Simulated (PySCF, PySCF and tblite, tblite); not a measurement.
# C6H12O2: a path driven as ring inversion, and NMR exchange, part 3 of 4

PySCF and tblite. Atoms count from 0. Earlier steps stand in the parts before.

## 19. Single-point energy, saddle of leg 4: PBE/pcSseg-1 in tetrahydrofuran

Job settings and geometry (Å):

```
{"job": {"kind": "sp", "xc": "PBE", "basis": "pcSseg-1", "solvent": "tetrahydrofuran", "pop": false}, "charge": 0, "multiplicity": 1}
C     -1.916603    -0.181756     0.285982
C     -1.148424     1.132525     0.466944
O     -0.445025     1.527235    -0.688429
C      0.926542     1.195810    -0.856966
C      1.653219     0.360346     0.199127
C      1.344852    -1.144572     0.192068
O      0.093309    -1.526933     0.700573
C     -1.013326    -1.333756    -0.159196
H     -2.385597    -0.433713     1.237756
H     -2.693901    -0.050321    -0.467641
H     -0.495245     1.053358     1.339636
H     -1.866970     1.937874     0.655838
H      1.457368     2.155518    -0.943921
H      1.008929     0.685257    -1.827405
H      1.485875     0.762357     1.198878
H      2.719217     0.462348    -0.016038
H      2.068305    -1.645095     0.843366
H      1.473863    -1.530698    -0.831183
H     -1.592700    -2.265364    -0.143122
H     -0.673688    -1.160422    -1.186266
```

Log:

```text
coarse grid: 16128 points
cycle   1  E = -385.5056007972  dE =  7.942e-01  |g| = 8.641e-01  |ddm| = 3.886e+00
cycle   2  E = -385.1761888409  dE =  3.294e-01  |g| = 1.566e+00  |ddm| = 2.805e+00
cycle   3  E = -385.6487481023  dE = -4.726e-01  |g| = 1.981e-01  |ddm| = 2.146e+00
cycle   4  E = -385.6556703250  dE = -6.922e-03  |g| = 7.283e-02  |ddm| = 2.023e-01
cycle   5  E = -385.6568495335  dE = -1.179e-03  |g| = 1.600e-02  |ddm| = 6.901e-02
cycle   6  E = -385.6569034146  dE = -5.388e-05  |g| = 2.400e-03  |ddm| = 1.619e-02
cycle   7  E = -385.6569043721  dE = -9.575e-07  |g| = 1.282e-03  |ddm| = 2.893e-03
final grid: 154128 points
cycle   8  E = -385.7552163287  dE = -5.344e-05  |g| = 2.512e-02  |ddm| = 5.510e-02
cycle   9  E = -385.7548945725  dE =  3.218e-04  |g| = 4.871e-02  |ddm| = 5.092e-02
cycle  10  E = -385.7553359743  dE = -4.414e-04  |g| = 3.781e-03  |ddm| = 3.634e-02
cycle  11  E = -385.7553390494  dE = -3.075e-06  |g| = 7.053e-04  |ddm| = 4.407e-03
cycle  12  E = -385.7553391610  dE = -1.116e-07  |g| = 1.188e-04  |ddm| = 8.273e-04
cycle  13  E = -385.7553391639  dE = -2.824e-09  |g| = 2.460e-05  |ddm| = 1.419e-04
cycle  14  E = -385.7553391639  dE = -7.935e-11  |g| = 1.483e-05  |ddm| = 2.930e-05
converged SCF energy = -385.7553391639
```

Wall time 12 s (1 thread of Arm Neoverse V2, shared host); peak memory 0.69 GiB.

Key values: HOMO -5.30 eV, LUMO 0.77 eV; dipole 1.12 D.

## 20. The path in numbers

Job settings and geometry (Å):

```
{"job": {"smiles": "C1COCCCOC1", "charge": 0, "mult": 1, "motion": "ring", "what": "8-membered ring", "atoms": [0, 1, 2, 3, 4, 5, 6, 7], "ring": [0, 1, 2, 3, 4, 5, 6, 7], "study": "path", "level": {"kind": "nmr", "xc": "PBE", "basis": "pcSseg-1", "solvent": "tetrahydrofuran"}, "fields": [60, 80, 200], "first": 0, "seed": 412, "kind": "path"}, "charge": 0, "multiplicity": 1}
C     -1.615917    -0.005463    -0.346480
C     -1.173333     1.316705     0.304080
O     -0.013279     1.879932    -0.264223
C      1.217204     1.299057     0.102392
C      1.525614    -0.027842    -0.612853
C      1.209539    -1.256079     0.256127
O      0.079675    -1.129385     1.084153
C     -1.175786    -1.238373     0.459527
H     -2.703829    -0.029789    -0.419525
H     -1.219425    -0.037423    -1.361325
H     -1.034136     1.166828     1.383393
H     -1.942301     2.077949     0.148731
H      1.258082     1.148644     1.189821
H      1.960345     2.049593    -0.179401
H      2.585318    -0.067220    -0.867677
H      0.963901    -0.052188    -1.546701
H      2.033339    -1.416768     0.958173
H      1.114969    -2.148787    -0.381286
H     -1.871099    -1.386376     1.291336
H     -1.204030    -2.132335    -0.182506
```

Log:

```text
stationary points (kcal/mol above the start)
  n  kind          group   xTB      DFT    lowest mode
  0  minimum      Cs       0.00     0.00      83.3
  1  saddle       C1       6.40     6.87    -134.8
  2  intermediate C1       2.51     2.37      85.2
  3  intermediate C1       2.32     1.32      86.3
  4  saddle       C1       4.10     1.17    -130.6
  5  intermediate Cs       0.00     0.02      83.8
  6  saddle       C1       4.10     1.19    -130.7
  7  minimum      C1       2.32     1.30      86.4

GFN2-xTB energies: T/K, barrier G, reaction G (kcal/mol), k forward, k back (1/s)
 150.00     6.00     2.38   1.12e+04   1.64e+07
 200.00     6.04     2.38   2.05e+06    4.1e+08
 250.00     6.10     2.38   4.77e+07   2.87e+09
 298.15     6.16     2.38   3.63e+08   1.01e+10
 350.00     6.23     2.38   1.72e+09   2.64e+10
 400.00     6.31     2.38   5.22e+09   5.21e+10
 500.00     6.49     2.38   2.42e+10   1.33e+11

PBE/pcSseg-1 + D3(BJ), IEF-PCM tetrahydrofuran energies: T/K, barrier G, reaction G (kcal/mol), k forward, k back (1/s)
 150.00     6.47     1.35   2.32e+03   1.08e+05
 200.00     6.51     1.35   6.36e+05   9.56e+06
 250.00     6.57     1.35    1.9e+07   1.45e+08
 298.15     6.62     1.35   1.73e+08   8.49e+08
 350.00     6.70     1.35   9.57e+08   3.35e+09
 400.00     6.78     1.35   3.29e+09   9.03e+09
 500.00     6.96     1.35   1.87e+10   3.65e+10
```

Barriers by level (kcal/mol; entropies in cal/(mol K)). Zero-point and thermal terms come from xTB in every row. ΔG‡ leaves symmetry out; the rate counts equivalent paths (a factor of 2) and all 3 saddles; effective ΔG‡, where given, is the barrier that would give that rate by Eyring's equation alone:

```csv
level,ΔE‡,with zero-point,ΔH‡,ΔS‡,ΔG‡ (298 K),ΔE of reaction,k at 298 K (1/s),effective ΔG‡
GFN2-xTB,6.40,5.94,5.63,-1.7,6.16,2.32,3.6e+08,5.78
"PBE/pcSseg-1 + D3(BJ), IEF-PCM tetrahydrofuran",6.87,6.40,6.10,-1.7,6.62,1.30,1.7e+08,6.21
```

Sites that the driver pairs across this motion, and where their lines would merge (no couplings; faster rotations or exchange between molecules can average them sooner):

```csv
nucleus,sites: shielding (ppm),proton frequency (MHz),spread (Hz),coalescence (K),lines at 298 K
¹³C,"C1, C3: 108.9; C1 (end): 118.1; C3 (end): 109.8",200,464,not given,–
¹⁷O,O2: 262.7; O2 (end): 276.0,200,360,not given,–
¹³C,"C5, C7: 107.7; C5 (end): 101.4; C7 (end): 104.3",200,314,not given,–
¹⁷O,O6: 289.8; O6 (end): 281.6,200,221,not given,–
¹³C,"C0, C4: 142.7; C0 (end): 146.9; C4 (end): 146.6",200,215,not given,–
¹H,"H16, H18: 27.59; H16 (end): 27.06; H18 (end): 26.93",200,134,not given,–
¹H,"H10, H12: 27.61; H10 (end): 27.00; H12 (end): 27.20",200,123,not given,–
¹H,"H11, H13: 27.29; H11 (end): 27.74; H13 (end): 27.49",200,90,not given,–
```

A dash: the driver gave no coalescence for this row (it judged the minor form too scarce).

Rows that set an atom against itself at the end compare its shielding in the two forms.

Lines of quadrupolar nuclei are broad, so their coalescence could hardly be seen.

## 21. Shieldings, start: revPBE/pcSseg-1 in tetrahydrofuran

Job settings and geometry (Å):

```
{"job": {"kind": "nmr", "xc": "revPBE", "basis": "pcSseg-1", "solvent": "tetrahydrofuran", "pop": false}, "charge": 0, "multiplicity": 1}
C     -1.615917    -0.005463    -0.346480
C     -1.173333     1.316705     0.304080
O     -0.013279     1.879932    -0.264223
C      1.217204     1.299057     0.102392
C      1.525614    -0.027842    -0.612853
C      1.209539    -1.256079     0.256127
O      0.079675    -1.129385     1.084153
C     -1.175786    -1.238373     0.459527
H     -2.703829    -0.029789    -0.419525
H     -1.219425    -0.037423    -1.361325
H     -1.034136     1.166828     1.383393
H     -1.942301     2.077949     0.148731
H      1.258082     1.148644     1.189821
H      1.960345     2.049593    -0.179401
H      2.585318    -0.067220    -0.867677
H      0.963901    -0.052188    -1.546701
H      2.033339    -1.416768     0.958173
H      1.114969    -2.148787    -0.381286
H     -1.871099    -1.386376     1.291336
H     -1.204030    -2.132335    -0.182506
```

Log:

```text
coarse grid: 16128 points
cycle   1  E = -385.8806339595  dE =  7.870e-01  |g| = 8.326e-01  |ddm| = 3.887e+00
cycle   2  E = -385.5867358810  dE =  2.939e-01  |g| = 1.489e+00  |ddm| = 2.614e+00
cycle   3  E = -386.0138680464  dE = -4.271e-01  |g| = 1.864e-01  |ddm| = 1.980e+00
cycle   4  E = -386.0200089201  dE = -6.141e-03  |g| = 6.979e-02  |ddm| = 1.933e-01
cycle   5  E = -386.0210842710  dE = -1.075e-03  |g| = 1.531e-02  |ddm| = 6.551e-02
cycle   6  E = -386.0211327602  dE = -4.849e-05  |g| = 2.685e-03  |ddm| = 1.586e-02
cycle   7  E = -386.0211338624  dE = -1.102e-06  |g| = 1.476e-03  |ddm| = 3.355e-03
final grid: 154128 points
cycle   8  E = -386.1119451856  dE = -5.209e-05  |g| = 2.579e-02  |ddm| = 5.678e-02
cycle   9  E = -386.1115962644  dE =  3.489e-04  |g| = 5.065e-02  |ddm| = 5.253e-02
cycle  10  E = -386.1120692019  dE = -4.729e-04  |g| = 3.262e-03  |ddm| = 3.689e-02
cycle  11  E = -386.1120715887  dE = -2.387e-06  |g| = 5.781e-04  |ddm| = 3.797e-03
cycle  12  E = -386.1120716619  dE = -7.320e-08  |g| = 1.159e-04  |ddm| = 6.800e-04
cycle  13  E = -386.1120716642  dE = -2.324e-09  |g| = 5.089e-05  |ddm| = 1.512e-04
cycle  14  E = -386.1120716646  dE = -4.288e-10  |g| = 1.562e-05  |ddm| = 4.932e-05
converged SCF energy = -386.1120716646

GIAO shielding tensors (ppm)
atom      isotropic    diamagn.    paramagn.     s11        s22        s33       span
  0 C      143.316     252.014    -108.698    130.325    139.832    159.791     29.465
  1 C      110.079     244.755    -134.676     78.418     90.974    160.846     82.428
  2 O      262.650     395.606    -132.956    213.126    267.786    307.037     93.910
  3 C      110.103     244.772    -134.669     78.432     90.981    160.895     82.464
  4 C      143.303     252.002    -108.699    130.262    139.844    159.804     29.542
  5 C      108.840     243.912    -135.072     79.299     93.395    153.825     74.525
  6 O      288.741     398.680    -109.939    269.969    283.254    313.001     43.032
  7 C      108.821     243.893    -135.072     79.306     93.382    153.774     74.468
  8 H       29.835      30.417      -0.582     25.639     28.466     35.400      9.760
  9 H       29.800      32.753      -2.953     27.580     28.728     33.091      5.511
 10 H       27.757      30.762      -3.005     23.795     27.753     31.724      7.929
 11 H       27.464      29.017      -1.553     21.777     27.596     33.019     11.242
 12 H       27.755      30.773      -3.018     23.797     27.751     31.718      7.921
 13 H       27.464      29.028      -1.564     21.777     27.595     33.020     11.244
 14 H       29.833      30.432      -0.599     25.639     28.465     35.396      9.757
 15 H       29.799      32.753      -2.954     27.580     28.725     33.091      5.511
 16 H       27.754      29.507      -1.753     22.220     27.286     33.757     11.537
 17 H       27.980      29.543      -1.563     23.157     27.852     32.930      9.772
 18 H       27.754      29.497      -1.743     22.222     27.285     33.755     11.533
 19 H       27.979      29.532      -1.552     23.152     27.855     32.931      9.779
```

It took 21 s on 1 thread of Arm Neoverse V2, shared host; peak memory 0.82 GiB.

In short: HOMO -5.37 eV, LUMO 0.83 eV; dipole 1.49 D.

## 22. Single-point energy, saddle of leg 1: revPBE/pcSseg-1 in tetrahydrofuran

Job settings and geometry (Å):

```
{"job": {"kind": "sp", "xc": "revPBE", "basis": "pcSseg-1", "solvent": "tetrahydrofuran", "pop": false}, "charge": 0, "multiplicity": 1}
C     -1.691178     0.214021     0.407919
C     -1.250146     1.455647    -0.369866
O      0.130615     1.731505    -0.533307
C      1.097272     1.094825     0.274827
C      1.693306    -0.137634    -0.434369
C      1.283535    -1.473878     0.204182
O     -0.000259    -1.496703     0.777600
C     -1.084912    -1.121731    -0.051956
H     -1.468237     0.323970     1.470693
H     -2.777007     0.170500     0.307047
H     -1.711149     2.330591     0.116075
H     -1.648189     1.394600    -1.390819
H      0.699941     0.816992     1.254387
H      1.877848     1.847707     0.421795
H      2.781799    -0.086811    -0.433585
H      1.367028    -0.095736    -1.475101
H      1.944518    -1.704324     1.044265
H      1.382375    -2.277209    -0.543388
H     -1.839128    -1.910440     0.057121
H     -0.788034    -1.075892    -1.103519
```

Log:

```text
coarse grid: 16128 points
cycle   1  E = -385.8676081718  dE =  7.777e-01  |g| = 8.445e-01  |ddm| = 3.867e+00
cycle   2  E = -385.5681173026  dE =  2.995e-01  |g| = 1.508e+00  |ddm| = 2.617e+00
cycle   3  E = -386.0035726497  dE = -4.355e-01  |g| = 1.860e-01  |ddm| = 1.965e+00
cycle   4  E = -386.0097194491  dE = -6.147e-03  |g| = 6.905e-02  |ddm| = 1.875e-01
cycle   5  E = -386.0107911459  dE = -1.072e-03  |g| = 1.490e-02  |ddm| = 6.525e-02
cycle   6  E = -386.0108382059  dE = -4.706e-05  |g| = 2.262e-03  |ddm| = 1.558e-02
cycle   7  E = -386.0108390950  dE = -8.890e-07  |g| = 1.160e-03  |ddm| = 2.828e-03
final grid: 154128 points
cycle   8  E = -386.1017286752  dE = -7.996e-05  |g| = 2.580e-02  |ddm| = 6.257e-02
cycle   9  E = -386.1013863201  dE =  3.424e-04  |g| = 5.022e-02  |ddm| = 5.179e-02
cycle  10  E = -386.1018543330  dE = -4.680e-04  |g| = 3.414e-03  |ddm| = 3.619e-02
cycle  11  E = -386.1018569247  dE = -2.592e-06  |g| = 6.200e-04  |ddm| = 3.949e-03
cycle  12  E = -386.1018570111  dE = -8.638e-08  |g| = 1.197e-04  |ddm| = 7.624e-04
cycle  13  E = -386.1018570138  dE = -2.701e-09  |g| = 4.083e-05  |ddm| = 1.468e-04
cycle  14  E = -386.1018570141  dE = -2.602e-10  |g| = 1.708e-05  |ddm| = 4.202e-05
converged SCF energy = -386.1018570141
```

Wall time 11 s (1 thread of Arm Neoverse V2, shared host); peak memory 0.69 GiB.

Key values: HOMO -5.16 eV, LUMO 0.86 eV; dipole 0.80 D.

## 23. Shieldings, end: revPBE/pcSseg-1 in tetrahydrofuran

Job settings and geometry (Å):

```
{"job": {"kind": "nmr", "xc": "revPBE", "basis": "pcSseg-1", "solvent": "tetrahydrofuran", "pop": false}, "charge": 0, "multiplicity": 1}
C     -1.859622    -0.110839     0.069042
C     -1.150729     1.094838     0.694397
O     -0.340963     1.849922    -0.178565
C      0.750209     1.188566    -0.778187
C      1.672807     0.440871     0.194587
C      1.375457    -1.059967     0.326720
O      0.113882    -1.410411     0.842126
C     -0.969718    -1.367652    -0.061863
H     -2.704712    -0.346619     0.716503
H     -2.250080     0.165027    -0.911273
H     -0.580990     0.749095     1.566734
H     -1.900471     1.813406     1.034900
H      1.303242     1.998542    -1.262380
H      0.403132     0.503058    -1.565833
H      1.619135     0.920879     1.172634
H      2.700776     0.526103    -0.161243
H      2.091845    -1.496540     1.029710
H      1.520758    -1.536163    -0.655797
H     -1.577339    -2.252146     0.162380
H     -0.598772    -1.473499    -1.089268
```

Log:

```text
coarse grid: 16128 points
cycle   1  E = -385.8783203799  dE =  7.842e-01  |g| = 8.333e-01  |ddm| = 3.881e+00
cycle   2  E = -385.5848064216  dE =  2.935e-01  |g| = 1.491e+00  |ddm| = 2.641e+00
cycle   3  E = -386.0110560211  dE = -4.262e-01  |g| = 1.904e-01  |ddm| = 1.995e+00
cycle   4  E = -386.0175048820  dE = -6.449e-03  |g| = 6.955e-02  |ddm| = 1.955e-01
cycle   5  E = -386.0185774146  dE = -1.073e-03  |g| = 1.541e-02  |ddm| = 6.681e-02
cycle   6  E = -386.0186258677  dE = -4.845e-05  |g| = 3.261e-03  |ddm| = 1.617e-02
cycle   7  E = -386.0186274608  dE = -1.593e-06  |g| = 1.707e-03  |ddm| = 3.905e-03
final grid: 154128 points
cycle   8  E = -386.1096716407  dE = -8.862e-05  |g| = 2.684e-02  |ddm| = 6.446e-02
cycle   9  E = -386.1092946722  dE =  3.770e-04  |g| = 5.271e-02  |ddm| = 5.504e-02
cycle  10  E = -386.1098057564  dE = -5.111e-04  |g| = 3.399e-03  |ddm| = 3.890e-02
cycle  11  E = -386.1098082960  dE = -2.540e-06  |g| = 7.512e-04  |ddm| = 4.142e-03
cycle  12  E = -386.1098084229  dE = -1.269e-07  |g| = 1.452e-04  |ddm| = 9.069e-04
cycle  13  E = -386.1098084265  dE = -3.626e-09  |g| = 6.611e-05  |ddm| = 1.873e-04
cycle  14  E = -386.1098084272  dE = -7.082e-10  |g| = 1.652e-05  |ddm| = 6.124e-05
converged SCF energy = -386.1098084272

GIAO shielding tensors (ppm)
atom      isotropic    diamagn.    paramagn.     s11        s22        s33       span
  0 C      147.278     250.600    -103.322    131.612    149.202    161.019     29.407
  1 C      118.868     245.469    -126.601     83.735    105.683    167.185     83.450
  2 O      275.368     395.103    -119.735    218.120    284.086    323.899    105.779
  3 C      111.020     246.160    -135.139     78.347    100.966    153.749     75.402
  4 C      147.093     251.653    -104.560    135.400    147.119    158.761     23.361
  5 C      102.839     242.893    -140.053     72.039     89.517    146.962     74.923
  6 O      281.282     397.429    -116.148    244.947    285.486    313.412     68.465
  7 C      105.661     244.808    -139.147     69.668     90.087    157.229     87.561
  8 H       29.848      30.107      -0.258     24.638     28.807     36.100     11.462
  9 H       29.910      30.815      -0.905     27.068     27.897     34.763      7.695
 10 H       27.147      31.578      -4.431     24.715     26.311     30.415      5.701
 11 H       27.910      29.004      -1.094     22.201     27.695     33.833     11.632
 12 H       27.386      29.401      -2.015     22.176     27.457     32.525     10.349
 13 H       27.636      32.074      -4.438     24.988     26.542     31.379      6.391
 14 H       29.599      31.376      -1.777     27.146     27.930     33.722      6.576
 15 H       30.194      29.992       0.202     25.289     28.805     36.488     11.199
 16 H       27.233      28.474      -1.241     22.310     27.138     32.250      9.940
 17 H       28.341      29.943      -1.603     22.918     28.746     33.358     10.440
 18 H       27.101      28.941      -1.840     21.787     27.157     32.358     10.571
 19 H       28.164      31.140      -2.976     24.255     28.047     32.191      7.936
```

Run time: 21 s. Hardware: 1 thread of Arm Neoverse V2, shared host; peak memory 0.91 GiB.

In short: HOMO -5.45 eV, LUMO 0.82 eV; dipole 1.56 D.

## 24. Single-point energy, minimum 1: revPBE/pcSseg-1 in tetrahydrofuran

Job settings and geometry (Å):

```
{"job": {"kind": "sp", "xc": "revPBE", "basis": "pcSseg-1", "solvent": "tetrahydrofuran", "pop": false}, "charge": 0, "multiplicity": 1}
C     -1.705180     0.232514     0.420616
C     -1.063188     1.330648    -0.435585
O      0.088630     1.948478     0.092712
C      1.125473     1.114887     0.570798
C      1.588643     0.034437    -0.417850
C      1.226798    -1.380132     0.071854
O      0.052766    -1.468597     0.840973
C     -1.165848    -1.187071     0.186345
H     -1.597457     0.483548     1.476395
H     -2.770660     0.213881     0.185543
H     -1.765258     2.162543    -0.543318
H     -0.867521     0.930998    -1.443890
H      0.822166     0.631234     1.509541
H      1.934628     1.814417     0.791079
H      2.668900     0.080743    -0.551955
H      1.136466     0.229158    -1.390471
H      2.005308    -1.741413     0.749115
H      1.169140    -2.064400    -0.788969
H     -1.887118    -1.896228     0.609275
H     -1.080913    -1.385950    -0.890440
```

Log:

```text
coarse grid: 16128 points
cycle   1  E = -385.8762080733  dE =  7.854e-01  |g| = 8.350e-01  |ddm| = 3.874e+00
cycle   2  E = -385.5814739711  dE =  2.947e-01  |g| = 1.494e+00  |ddm| = 2.614e+00
cycle   3  E = -386.0093028151  dE = -4.278e-01  |g| = 1.909e-01  |ddm| = 1.969e+00
cycle   4  E = -386.0157816071  dE = -6.479e-03  |g| = 7.002e-02  |ddm| = 1.933e-01
cycle   5  E = -386.0168680525  dE = -1.086e-03  |g| = 1.551e-02  |ddm| = 6.727e-02
cycle   6  E = -386.0169175456  dE = -4.949e-05  |g| = 3.057e-03  |ddm| = 1.629e-02
cycle   7  E = -386.0169189116  dE = -1.366e-06  |g| = 1.690e-03  |ddm| = 3.724e-03
final grid: 154128 points
cycle   8  E = -386.1080390795  dE = -5.847e-05  |g| = 2.713e-02  |ddm| = 6.304e-02
cycle   9  E = -386.1076456812  dE =  3.934e-04  |g| = 5.372e-02  |ddm| = 5.540e-02
cycle  10  E = -386.1081756393  dE = -5.300e-04  |g| = 3.276e-03  |ddm| = 3.915e-02
cycle  11  E = -386.1081780483  dE = -2.409e-06  |g| = 6.393e-04  |ddm| = 3.871e-03
cycle  12  E = -386.1081781390  dE = -9.067e-08  |g| = 1.299e-04  |ddm| = 7.699e-04
cycle  13  E = -386.1081781417  dE = -2.714e-09  |g| = 6.679e-05  |ddm| = 1.694e-04
cycle  14  E = -386.1081781424  dE = -7.346e-10  |g| = 1.467e-05  |ddm| = 6.008e-05
converged SCF energy = -386.1081781424
```

Wall time 11 s (1 thread of Arm Neoverse V2, shared host); peak memory 0.68 GiB.

This run: HOMO -5.41 eV, LUMO 0.85 eV; dipole 1.82 D.

Single-point energy, minimum 2: revPBE/pcSseg-1 in tetrahydrofuran:

Job settings and geometry (Å):

```
{"job": {"kind": "sp", "xc": "revPBE", "basis": "pcSseg-1", "solvent": "tetrahydrofuran", "pop": false}, "charge": 0, "multiplicity": 1}
C     -1.696597     0.209093     0.455322
C     -1.021867     1.115693    -0.583453
O      0.059924     1.878209    -0.097880
C      1.073389     1.187661     0.597828
C      1.817717     0.115217    -0.203958
C      1.072596    -1.236018    -0.292257
O      0.148251    -1.460560     0.751084
C     -1.208433    -1.246922     0.444655
H     -1.557027     0.642937     1.446341
H     -2.768380     0.180987     0.252728
H     -1.731827     1.872935    -0.928236
H     -0.716467     0.521063    -1.457423
H      0.683968     0.728126     1.515584
H      1.775565     1.976676     0.878519
H      2.772631    -0.043832     0.297660
H      2.020214     0.487696    -1.208795
H      1.806891    -2.046544    -0.216925
H      0.567603    -1.336351    -1.261393
H     -1.755527    -1.802699     1.212627
H     -1.442195    -1.690952    -0.535793
```

Log:

```text
coarse grid: 16128 points
cycle   1  E = -385.8791924447  dE =  7.854e-01  |g| = 8.326e-01  |ddm| = 3.881e+00
cycle   2  E = -385.5856679419  dE =  2.935e-01  |g| = 1.490e+00  |ddm| = 2.649e+00
cycle   3  E = -386.0117335047  dE = -4.261e-01  |g| = 1.906e-01  |ddm| = 2.002e+00
cycle   4  E = -386.0181966123  dE = -6.463e-03  |g| = 6.955e-02  |ddm| = 1.961e-01
cycle   5  E = -386.0192691994  dE = -1.073e-03  |g| = 1.539e-02  |ddm| = 6.685e-02
cycle   6  E = -386.0193174929  dE = -4.829e-05  |g| = 3.273e-03  |ddm| = 1.620e-02
cycle   7  E = -386.0193190987  dE = -1.606e-06  |g| = 1.710e-03  |ddm| = 3.921e-03
final grid: 154128 points
cycle   8  E = -386.1096315902  dE = -5.813e-05  |g| = 2.752e-02  |ddm| = 6.356e-02
cycle   9  E = -386.1092290065  dE =  4.026e-04  |g| = 5.440e-02  |ddm| = 5.668e-02
cycle  10  E = -386.1097719520  dE = -5.429e-04  |g| = 3.309e-03  |ddm| = 4.020e-02
cycle  11  E = -386.1097744128  dE = -2.461e-06  |g| = 6.485e-04  |ddm| = 3.960e-03
cycle  12  E = -386.1097745063  dE = -9.350e-08  |g| = 1.301e-04  |ddm| = 7.820e-04
cycle  13  E = -386.1097745091  dE = -2.780e-09  |g| = 6.464e-05  |ddm| = 1.691e-04
cycle  14  E = -386.1097745098  dE = -6.745e-10  |g| = 1.499e-05  |ddm| = 5.922e-05
converged SCF energy = -386.1097745098
```

Run time: 11 s. Hardware: 1 thread of Arm Neoverse V2, shared host; peak memory 0.68 GiB.

This run: HOMO -5.45 eV, LUMO 0.82 eV; dipole 1.56 D.

(Continued in part 4 of 4.)
